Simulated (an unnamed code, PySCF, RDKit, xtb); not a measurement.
# Which structure has the formula MgZnBH?, part 2 of 2

Given the formula MgZnBH and nothing else, which arrangement of the atoms is the most stable in the gas at 1000 K, and what are its properties?

xtb, the unnamed code and PySCF; isolated molecules. Earlier steps stand in the parts before.

## (12) Density, orbitals and dipole (PBE0/def2-TZVPD)

Input file input.yaml:

```yaml
crystal:
  periodic: [false, false, false]
  atoms:
    - symbol: B
      position_ang: [-0.780856, 1.146802, -0.394245]
    - symbol: Mg
      position_ang: [0.622299, 2.570958, -1.557491]
    - symbol: Zn
      position_ang: [0.467434, 1.582038, 1.268540]
    - symbol: H
      position_ang: [-0.422502, 0.007908, -0.717289]
basis:
  gaussian:
    orbitals: def2-TZVPD
hamiltonian:
  xc: {name: PBE0}
output: {forces: true, orbitals: {seedname: orbitals}}
```

Launch:

```
dft run input.yaml --threads 1 --pin off --max-ram 2610MiB --events-out events.jsonl --progress --plain --runs-dir runs
```

Output, cut to the lines that bear on the results:

```text
Warning: RAYON_NUM_THREADS=1 ignored (pool sized by the plan → 1); use --threads N
Functional definition: PBE0
  name "PBE0"
[...]
1061 factors; their error is unknown
[...]
mean field -54543.14852036 eV, -2004.4237374493 hartree, gradient 4.8e-5 eV, S^2 0.000000; 0 other end points of the search recorded, 0 dependent functions left out
[...]
reference -54543.14855151 eV, -2004.4237385940 hartree; 24, 24 occupied and 108, 108 virtual orbitals, 1061 factors
Total energy: -54543.14855151 eV, -2004.4237385940 hartree
Atom 0 at    -0.780856     1.146802    -0.394245 Å, force     0.056650    -0.011456    -0.068675 eV/Å
Atom 1 at     0.622299     2.570958    -1.557491 Å, force    -0.073941    -0.136428     0.168397 eV/Å
Atom 2 at     0.467434     1.582038     1.268540 Å, force    -0.008507     0.000057    -0.153964 eV/Å
Atom 3 at    -0.422502     0.007908    -0.717289 Å, force     0.025797     0.147827     0.054241 eV/Å
Dipole moment:     0.251113     0.398607    -0.085718 e Å
```

Wall time 4.8 s (1 thread of Arm Neoverse V2, shared host).

## (13) Frequencies after a tight-binding relaxation (GFN2-xTB)

Input file start.xyz:

```xyz
4
c184a
B     -0.780856     1.146802    -0.394245
Mg     0.622299     2.570958    -1.557491
Zn     0.467434     1.582038     1.268540
H     -0.422502     0.007908    -0.717289
```

Launch:

```
xtb start.xyz --gfn 2 --ohess tight
```

Output, cut to the lines that bear on the results:

```text
* xtb version 6.7.1
[...]
          :  # basis functions                  19          :
[...]
          :  # electrons                         8          :
[...]
          :  Hamiltonian                  GFN2-xTB          :
[...]
          :  net charge                          0          :
          :  unpaired electrons                  0          :
[...]
   *** convergence criteria satisfied after 28 iterations ***
[...]
   *** GEOMETRY OPTIMIZATION CONVERGED AFTER 9 ITERATIONS ***
[...]
   *** convergence criteria satisfied after 3 iterations ***
[...]
         ::                     SUMMARY                     ::
         :::::::::::::::::::::::::::::::::::::::::::::::::::::
         :: total energy              -2.691071692042 Eh    ::
         :: gradient norm              0.000024675407 Eh/a0 ::
         :: HOMO-LUMO gap              2.048699201148 eV    ::
         ::.................................................::
         :: SCC energy                -2.704063092516 Eh    ::
         :: -> isotropic ES            0.022824647228 Eh    ::
         :: -> anisotropic ES          0.002487409779 Eh    ::
         :: -> anisotropic XC         -0.003289506974 Eh    ::
         :: -> dispersion             -0.001898464575 Eh    ::
         :: repulsion energy           0.012991400474 Eh    ::
         :: add. restraining           0.000000000000 Eh    ::
         :: total charge              -0.000000000000 e     ::
         :::::::::::::::::::::::::::::::::::::::::::::::::::::
[...]
         4        2.0000           -0.2335339              -6.3548 (HOMO)
         5                         -0.1582455              -4.3061 (LUMO)
[...]
     #   Z          covCN         q      C6AA      α(0)
     1   5          2.656    -0.021    22.223     7.939
     2  12          1.684     0.192   113.774    25.041
     3  30          1.687     0.051   124.928    21.834
     4   1          0.923    -0.222    12.659     5.564
[...]
molecular dipole:
                 x           y           z       tot (Debye)
 q only:        0.405       0.904      -0.095
   full:        1.637       0.681      -0.380       4.608
molecular quadrupole (traceless):
[...]
          | TOTAL ENERGY               -2.691071692000 Eh   |
          | TOTAL ENTHALPY             -2.675850188669 Eh   |
          | TOTAL FREE ENERGY          -2.708954066027 Eh   |
          | GRADIENT NORM               0.000024714401 Eh/α |
[...]
```

## (14) Electronic excitations (TD-PBE0/def2-SVPD)

An in-house driver calls PySCF's response routines at TD-PBE0/def2-SVPD; it has no typed input.

Output:

```text
coarse grid: 21328 points
cycle   1  E = -2003.9738721271  dE = -1.790e-01  |g| = 5.226e-01  |ddm| = 2.291e+00
cycle   2  E = -2003.6171383057  dE =  3.567e-01  |g| = 9.673e-01  |ddm| = 2.329e+00
cycle   3  E = -2004.0688885806  dE = -4.518e-01  |g| = 1.078e-01  |ddm| = 1.741e+00
cycle   4  E = -2004.0703195235  dE = -1.431e-03  |g| = 1.036e-01  |ddm| = 3.212e-01
cycle   5  E = -2004.0738857429  dE = -3.566e-03  |g| = 1.007e-02  |ddm| = 1.599e-01
cycle   6  E = -2004.0739069513  dE = -2.121e-05  |g| = 7.046e-03  |ddm| = 3.681e-02
cycle   7  E = -2004.0739343087  dE = -2.736e-05  |g| = 2.790e-03  |ddm| = 1.557e-02
cycle   8  E = -2004.0739388031  dE = -4.494e-06  |g| = 4.199e-04  |ddm| = 6.178e-03
final grid: 41152 points
cycle   9  E = -2004.0739227088  dE =  8.786e-08  |g| = 7.387e-04  |ddm| = 2.883e-03
cycle  10  E = -2004.0739213401  dE =  1.369e-06  |g| = 1.778e-03  |ddm| = 5.038e-03
cycle  11  E = -2004.0739230113  dE = -1.671e-06  |g| = 2.226e-04  |ddm| = 3.361e-03
cycle  12  E = -2004.0739230369  dE = -2.562e-08  |g| = 5.235e-05  |ddm| = 5.262e-04
cycle  13  E = -2004.0739230380  dE = -1.021e-09  |g| = 1.995e-05  |ddm| = 1.015e-04
cycle  14  E = -2004.0739230385  dE = -5.002e-10  |g| = 6.673e-06  |ddm| = 1.020e-04
converged SCF energy = -2004.0739230385

Static polarisability (au): isotropic 145.204, principal 95.246 138.312 202.055

Singlet excitations
state   eV       nm        f      main configurations
  1   1.5354    807.5   0.02434   H->L 0.87
  2   1.9564    633.7   0.01418   H->L+1 0.74, H-1->L 0.21
  3   2.7945    443.7   0.19198   H-1->L 0.55, H->L+2 0.13, H->L+1 0.11
  4   2.8688    432.2   0.07989   H->L+2 0.83, H-1->L 0.08
  5   3.2180    385.3   0.04845   H-1->L+1 0.56, H->L+3 0.33
  6   3.8700    320.4   0.03404   H->L+4 0.53, H-1->L+2 0.24, H->L+3 0.15
  7   4.0566    305.6   0.23486   H->L+3 0.35, H-2->L 0.22, H-1->L+2 0.11
  8   4.3128    287.5   0.24508   H-1->L+2 0.41, H->L+4 0.23, H-1->L+3 0.18

Triplet excitations (Tamm-Dancoff, eV): 0.5517 0.9953 1.7907
```

The roots found:

```
excited state  energy (eV)  strength
            1        1.535    0.0243
            2        1.956    0.0142
            3        2.795    0.1920
            4        2.869    0.0799
            5        3.218    0.0485
            6        3.870    0.0340
            7        4.057    0.2349
            8        4.313    0.2451
```

## (15) NMR shieldings (GIAO PBE0/pcSseg-1)

An in-house driver calls PySCF's response routines at GIAO PBE0/pcSseg-1; it has no typed input.

Output:

```text
coarse grid: 21328 points
cycle   1  E = -2004.0615071505  dE = -1.837e-01  |g| = 9.485e-01  |ddm| = 1.931e+00
cycle   2  E = -2003.6584152245  dE =  4.031e-01  |g| = 1.736e+00  |ddm| = 2.277e+00
cycle   3  E = -2004.2007017058  dE = -5.423e-01  |g| = 5.141e-02  |ddm| = 1.638e+00
cycle   4  E = -2004.2011960669  dE = -4.944e-04  |g| = 2.748e-02  |ddm| = 1.126e-01
cycle   5  E = -2004.2013766967  dE = -1.806e-04  |g| = 9.616e-03  |ddm| = 6.084e-02
cycle   6  E = -2004.2014096157  dE = -3.292e-05  |g| = 4.635e-03  |ddm| = 2.483e-02
cycle   7  E = -2004.2014184527  dE = -8.837e-06  |g| = 2.071e-03  |ddm| = 1.002e-02
final grid: 41152 points
cycle   8  E = -2004.2013926979  dE =  5.597e-06  |g| = 4.526e-03  |ddm| = 9.872e-03
cycle   9  E = -2004.2013594422  dE =  3.326e-05  |g| = 1.031e-02  |ddm| = 2.167e-02
cycle  10  E = -2004.2013996682  dE = -4.023e-05  |g| = 1.183e-03  |ddm| = 1.566e-02
cycle  11  E = -2004.2014000648  dE = -3.966e-07  |g| = 1.730e-04  |ddm| = 1.550e-03
cycle  12  E = -2004.2014000762  dE = -1.144e-08  |g| = 2.103e-05  |ddm| = 3.434e-04
cycle  13  E = -2004.2014000768  dE = -5.398e-10  |g| = 1.025e-05  |ddm| = 1.122e-04
converged SCF energy = -2004.2014000768

GIAO shielding tensors (ppm)
atom      isotropic    diamagn.    paramagn.     s11        s22        s33       span
  0 B       26.996     198.528    -171.532    -34.816     19.077     96.727    131.543
  1 Mg     684.887     709.638     -24.751    651.130    687.658    715.871     64.741
  2 Zn    2377.352    2522.348    -144.996   2279.790   2395.073   2457.192    177.403
  3 H       26.220      28.522      -2.302     24.385     25.553     28.724      4.339
```

Isotropic shieldings, averaged over atoms that the bond graph makes equivalent (absolute, not shifts):

```csv
atoms,shielding (ppm)
B1,27.0
Mg2,684.9
Zn3,2377.4
H4,26.22
```

## (16) The cation at the same geometry (PBE0/def2-TZVPD)

input.yaml, as its differences from that of step 12:

```diff
@@ -14,4 +14,7 @@
     orbitals: def2-TZVPD
+total_charge: 1
+magnetization:
+  spin_polarized: true
+  initial_magnetization: 1
 hamiltonian:
   xc: {name: PBE0}
-output: {forces: true, orbitals: {seedname: orbitals}}
```

Launch:

```
dft run input.yaml --threads 1 --pin off --max-ram 2610MiB --events-out events.jsonl --progress --plain --runs-dir runs
```

Output:

```text
Warning: RAYON_NUM_THREADS=1 ignored (pool sized by the plan → 1); use --threads N
[... 2 set-up lines as earlier in the session ...]
  parameter a = 0.25
  parameter kappa = 0.804
  parameter beta = 0.06672455060314922
  exchange = (1 - a)*pbe_x(kappa = kappa, mu = beta*pi^2/3) + a*exact_x
  correlation = pbe_c(beta = beta)
1061 factors; their error is unknown
mean field evaluation 1: about -54518.7693 eV, gradient 5.0e1 eV
mean field evaluation 2: about -54465.9873 eV, gradient 8.3e1 eV
mean field evaluation 4: about -54536.0650 eV, gradient 7.3e0 eV
mean field evaluation 8: about -54536.4882 eV, gradient 1.7e-1 eV
mean field evaluation 16: about -54536.6274 eV, gradient 8.0e-3 eV
mean field evaluation 32: about -54536.6274 eV, gradient 3.2e-5 eV
mean field -54536.62744855 eV, -2004.1840924805 hartree, gradient 3.2e-5 eV, S^2 0.768097; 4 other end points of the search recorded, 0 dependent functions left out
reference -54536.62748552 eV, -2004.1840938390 hartree; 24, 23 occupied and 108, 109 virtual orbitals, 1061 factors
Total energy: -54536.62748552 eV, -2004.1840938390 hartree
```

Run time: 11 s. Hardware: 1 thread of Arm Neoverse V2, shared host.

Difference from the parent: 6.52 eV.

## (17) The anion at the same geometry (PBE0/def2-TZVPD)

Input file input.yaml:

```yaml
crystal:
  periodic: [false, false, false]
  atoms:
    - {symbol: B, position_ang: [-0.780856, 1.146802, -0.394245]}
    - {symbol: Mg, position_ang: [0.622299, 2.570958, -1.557491]}
    - {symbol: Zn, position_ang: [0.467434, 1.582038, 1.268540]}
    - {symbol: H, position_ang: [-0.422502, 0.007908, -0.717289]}
basis:
  gaussian:
    orbitals: def2-TZVPD
total_charge: -1
magnetization:
  spin_polarized: true
  initial_magnetization: 1
hamiltonian:
  xc: pbe0
scf:
  lower_state_search: "off"
```

Launch:

```
dft run input.yaml --threads 1 --pin off --max-ram 2610MiB --events-out events.jsonl --progress --plain --runs-dir runs
```

Output, cut to the lines that bear on the results:

```text
Warning: RAYON_NUM_THREADS=1 ignored (pool sized by the plan → 1); use --threads N
[... 2 set-up lines as earlier in the session ...]
[...]
1061 factors; their error is unknown
[...]
mean field -54544.34488443 eV, -2004.4677030178 hartree, gradient 6.3e-6 eV, S^2 0.807876; 0 other end points of the search recorded, 0 dependent functions left out
reference -54544.34491607 eV, -2004.4677041808 hartree; 25, 24 occupied and 107, 108 virtual orbitals, 1061 factors
Total energy: -54544.34491607 eV, -2004.4677041808 hartree
Checks for a lower state left out: stability, starts, cluster_reference, orbital_swaps, neighbouring_geometries, increment
```

Wall time 7.2 s (1 thread of Arm Neoverse V2, shared host).

Parent less the species with the added electron: 1.20 eV.

## (18) The triplet at the same geometry (PBE0/def2-TZVPD)

Input file input.yaml:

```yaml
basis:
  gaussian: {orbitals: def2-TZVPD}
crystal:
  periodic: [false, false, false]
  atoms:
    - {symbol: B, position_ang: [-0.780856, 1.146802, -0.394245]}
    - {symbol: Mg, position_ang: [0.622299, 2.570958, -1.557491]}
    - {symbol: Zn, position_ang: [0.467434, 1.582038, 1.268540]}
    - {symbol: H, position_ang: [-0.422502, 0.007908, -0.717289]}
magnetization: {spin_polarized: true, initial_magnetization: 2}
hamiltonian: {xc: pbe0}
```

Launch:

```
dft run input.yaml --threads 1 --pin off --max-ram 2610MiB --events-out events.jsonl --progress --plain --runs-dir runs
```

Output, cut to the lines that bear on the results:

```text
Warning: RAYON_NUM_THREADS=1 ignored (pool sized by the plan → 1); use --threads N
[... 7 set-up lines as earlier in the session ...]
1061 factors; their error is unknown
mean field evaluation 1: about -54533.8149 eV, gradient 3.7e1 eV
mean field evaluation 2: about -54500.7065 eV, gradient 6.9e1 eV
mean field evaluation 4: about -54542.2437 eV, gradient 7.1e0 eV
mean field evaluation 8: about -54542.4195 eV, gradient 1.2e-1 eV
mean field evaluation 16: about -54542.5619 eV, gradient 1.4e-2 eV
mean field evaluation 32: about -54542.5619 eV, gradient 5.5e-5 eV
mean field -54542.56193585 eV, -2004.4021808663 hartree, gradient 1.6e-5 eV, S^2 2.030033; 4 other end points of the search recorded, 0 dependent functions left out
reference -54542.56197116 eV, -2004.4021821637 hartree; 25, 23 occupied and 107, 109 virtual orbitals, 1061 factors
Total energy: -54542.56197116 eV, -2004.4021821637 hartree
```

Run time: 20 s. Hardware: 1 thread of Arm Neoverse V2, shared host; peak memory 0.5 GiB.

It lies 0.59 eV above the singlet.

## (19) Stability of the closed-shell solution (PBE0/def2-SVP)

Input file input.py:

```python
from pyscf import gto, dft

mol = gto.M(
    atom=[
    ('B', (-0.780856, 1.146802, -0.394245)),
    ('Mg', (0.622299, 2.570958, -1.557491)),
    ('Zn', (0.467434, 1.582038, 1.268540)),
    ('H', (-0.422502, 0.007908, -0.717289)),
],
    verbose=3,
    charge=0,
    basis='def2-svp',
    max_memory=1860,
    spin=0,
)

mf = dft.RKS(mol, xc='pbe0')
mf = mf.density_fit(auxbasis='def2-universal-jkfit')
mf.max_cycle = 100
mf.grids.level = 3
mf.kernel()
if not mf.converged:
    mf = mf.newton().run(mf.mo_coeff, mf.mo_occ)

e_final = mf.e_tot
print('E = %.10f Eh' % e_final)
mo_i, mo_e, stable_i, stable_e = mf.stability(internal=True, external=True, return_status=True)
print('stable: internal', stable_i, 'external', stable_e)
```

Launch:

```
OMP_NUM_THREADS=1 python input.py
```

Output:

```text
converged SCF energy = -2004.06620483145
E = -2004.0662048314 Eh
<class 'pyscf.df.df_jk.DFRKS'> wavefunction is stable in the internal stability analysis
<class 'pyscf.df.df_jk.DFRKS'> wavefunction is stable in the real -> complex stability analysis
<class 'pyscf.df.df_jk.DFRKS'> wavefunction has an RHF/RKS -> UHF/UKS instability
stable: internal True external False
```

The stability test flags a direction of broken symmetry, so one determinant of this kind may describe the structure poorly.

## (20) Results

What follows sums up all 2 parts.

| quantity | value |
| --- | --- |
| lowest structure found | [BH]1[Mg][Zn]1, singlet, C1 |
| next finalist | [Mg][BH][Zn] ‡, triplet, 0.8 kcal/mol higher in G |
| share at equilibrium, among the finalists | 60.4 % |
| funnel | 13 starts, 4 minima at GFN2-xTB, 5 screening runs, 3 relaxed, 3 ranked |
| harmonic wavenumbers, lowest and highest (B3LYP-D3(BJ)/def2-SVP) | 109 and 2416 cm⁻¹ |
| rotational constants, same geometry | 0.5647, 0.1027, 0.08796 cm⁻¹ |
| dipole moment (PBE0/def2-TZVPD) | 2.30 D |
| HOMO energy (PBE0/def2-TZVPD) | -5.05 eV |
| LUMO energy (PBE0/def2-TZVPD) | -2.46 eV |
| HOMO–LUMO gap (PBE0/def2-TZVPD) | 2.59 eV |
| lowest excitation (TD-PBE0/def2-SVPD) | 1.54 eV (f = 0.024) |
| strongest of the states computed, same level | 4.31 eV (f = 0.245) |
| lowest triplet excitation, same level, Tamm-Dancoff | 0.55 eV |
| vertical ionisation energy | 6.52 eV |
| vertical electron affinity | 1.20 eV |
| vertical triplet less singlet | +0.59 eV |

In words: The lowest structure found is `[BH]1[Mg][Zn]1`. Its margin of 0.8 kcal/mol is inside the likely error of B3LYP-D3(BJ)/def2-SVP with harmonic terms (about 3 kcal/mol), so the order of the first two is not settled. A large T1 diagnostic among the finalists warns that one reference determinant may not suffice. It concerns: the winner; the finalist [MgH][B][Zn] ‡ (triplet). The stability test flags a direction of broken symmetry, so one determinant of this kind may describe the structure poorly. Lowest found is not proven lowest: the search is finite, and each finalist counts with one conformer.

‡ marks the bonded skeleton alone, with all bonds drawn single: no Lewis structure was assigned that passes a check against the bond lengths.
